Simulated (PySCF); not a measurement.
**[GeH3]− (SMILES [GeH3-]): B2PLYP/STO-3G**

What is the vertical ionisation energy of [GeH3]− at B2PLYP/STO-3G? The job is set up through a Python script.

The calculation is run with PySCF 2.14.0.

7 further runs of the same task are left out: 7 set aside as unsound or not needed.

## Step 1: The system as given

The species is [GeH3]− (4 atoms), meant as a singlet with charge -1. As SMILES, `[GeH3-]`. The shape comes from GFN2-xTB, which is rough for such elements, and wasn't checked as a minimum.

Bond lengths: Ge1–H2 1.750 Å, Ge1–H3 1.752 Å, Ge1–H4 1.758 Å. Angles: H2–Ge1–H3 89.2°, H2–Ge1–H4 89.5°, H3–Ge1–H4 89.4°.

## Step 2: A single-point energy at B2PLYP/STO-3G

job.py

```python
from pyscf import gto, dft, mp

mol = gto.Mole()
mol.atom = '''
Ge     0.886130    -0.519599    -1.024364
H      1.766970     0.291566     2.058365
H     -1.777968    -2.060916     0.193224
H     -0.875132     2.288950    -1.227245
'''
mol.unit = 'bohr'
mol.basis = 'sto-3g'
mol.verbose = 3
mol.max_memory = 1860
mol.charge = -1
mol.spin = 0
mol.build()

ks = dft.RKS(mol, xc='0.53*HF + 0.47*B88, 0.73*LYP')
ks.grids.level = 5
ks.conv_tol = 1e-10
ks.kernel()
if not ks.converged:
    ks = ks.newton().run(ks.mo_coeff, ks.mo_occ)

pt = mp.MP2(ks, frozen=9).run()
etot = ks.e_tot + 0.27 * pt.e_corr
print('PT2 part  %.8f' % (0.27 * pt.e_corr))
print('E = %.10f Eh' % etot)
```

Launch:

```bash
$ OMP_NUM_THREADS=1 python job.py
```

Standard output:

```text
converged SCF energy = -2054.25350413715
E(RMP2) = -2054.31642388829  E_corr = -0.0629197511365039
E(SCS-RMP2) = -2054.32791818236  E_corr = -0.0744140452026052
PT2 part  -0.01698833
E = -2054.2704924700 Eh
```

Wall time 1.9 s (1 thread of Arm Neoverse V2, shared host); peak memory 0.19 GiB.

## Step 3: Doublet neutral GeH3 at the same level

run.py

```python
from pyscf import gto, dft, mp

system = gto.Mole()
system.atom = [
    ('Ge', (0.468920, -0.274960, -0.542070)),
    ('H', (0.935040, 0.154290, 1.089240)),
    ('H', (-0.940860, -1.090590, 0.102250)),
    ('H', (-0.463100, 1.211260, -0.649430)),
]
system.verbose = 3
system.spin = 1
system.max_memory = 1860
system.basis = 'sto-3g'
system.build()

calc0 = dft.UKS(system, xc='0.53*HF + 0.47*B88, 0.73*LYP')
calc0.conv_tol = 1e-10
calc0.grids.level = 5
calc0.kernel()
if not calc0.converged:
    calc0 = calc0.newton().run(calc0.mo_coeff, calc0.mo_occ)

pt = mp.MP2(calc0, frozen=9).run()
etot = calc0.e_tot + 0.27 * pt.e_corr
print('PT2 part  %.8f' % (0.27 * pt.e_corr))
print('E = %.10f Eh' % etot)
```

Launch:

```bash
$ OMP_NUM_THREADS=1 python run.py
```

Standard output:

```text
WARN: HOMO -0.411841638961264 >= LUMO -0.411841638961263

converged SCF energy = -2054.31926233448  <S^2> = 0.75127625  2S+1 = 2.0012758
E(UMP2) = -2054.38277371045  E_corr = -0.0635113759691638
E(SCS-UMP2) = -2054.39404846854  E_corr = -0.0747861340685433
PT2 part  -0.01714807
E = -2054.3364104060 Eh
```

It took 3.3 s on 1 thread of Arm Neoverse V2, shared host; peak memory 0.2 GiB.

## Step 4: Results

Level: B2PLYP/STO-3G, 9 core orbitals frozen.

| quantity | value |
| --- | --- |
| singlet [GeH3]−: total energy | -2054.27049 Eh |
| singlet [GeH3]−: HOMO energy (SCF part's orbitals) | 3.59 eV |
| singlet [GeH3]−: LUMO energy (SCF part's orbitals) | 15.83 eV |
| singlet [GeH3]−: HOMO–LUMO gap (to an unbound level, set by the basis) | 12.24 eV |
| doublet neutral GeH3: total energy | -2054.33641 Eh |
| doublet neutral GeH3: dipole moment (SCF part) | 1.60 D |
| doublet neutral GeH3: HOMO energy (SCF part's orbitals) (highest over α and β) | -6.35 eV |
| doublet neutral GeH3: LUMO energy (SCF part's orbitals) (lowest over α and β) | 0.02 eV |
| doublet neutral GeH3: ⟨S²⟩ | 0.751 |
| vertical detachment energy (to the doublet neutral) | -1.794 eV |

What this shows: The species is unbound against losing an electron at this level, by 1.79 eV (−41 kcal/mol); missing correlation or diffuse functions can give that sign where the real anion is bound. In a minimal basis such a difference can be off by several eV, whatever the method. The HOMO (singlet [GeH3]−) lies at positive energy, 3.59 eV; only total energies tell whether the electron is bound. Mulliken charges (doublet neutral GeH3) run from -0.11 on H3 to +0.34 on Ge1; they depend strongly on the basis.
